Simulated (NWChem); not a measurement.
System: ethylene glycol (C2H6O2); SMILES OCCO

The following NWChem deck was run.

```
start job
memory heap 200 mb stack 900 mb global 1100 mb
geometry units angstroms noautosym nocenter noautoz
  O     -0.583103    -1.307559    -0.181237
  C      0.599196    -0.676016     0.254710
  C      0.555306     0.732905    -0.294144
  O     -0.594778     1.398969     0.134841
  H     -0.709594    -2.119064     0.317820
  H      0.645073    -0.629599     1.359940
  H      1.507621    -1.199099    -0.104554
  H      1.434202     1.297666     0.056114
  H      0.616010     0.683022    -1.401475
  H     -1.317427     0.774596    -0.013755
end
basis spherical
  * library 6-311g**
end
dft
  xc b3lyp
  iterations 150
end
property
  shielding
end
task dft property
```

Geometry: optimised at PBE0/def2-SVP.

GIAO values for the isolated, static molecule; σ is the absolute isotropic shielding, δ = σ(reference) − σ with the isolated reference molecule computed at the same levels (13C: tetramethylsilane, 1H: tetramethylsilane).

Atoms are numbered as in the input.

Task: What results follow from this input? (B3LYP/6-311G** (spherical d), GIAO.) Quantities: δ C2 (ppm); δ C3 (ppm); δ H5 (ppm); δ H6 (ppm); δ H7 (ppm); δ H8 (ppm); δ H10 (ppm).

Result: 
- δ C2 (ppm): 67.9
- δ C3 (ppm): 64.9
- δ H5 (ppm): 0.03
- δ H6 (ppm): 3.79
- δ H7 (ppm): 3.69
- δ H8 (ppm): 3.38
- δ H10 (ppm): 1.56
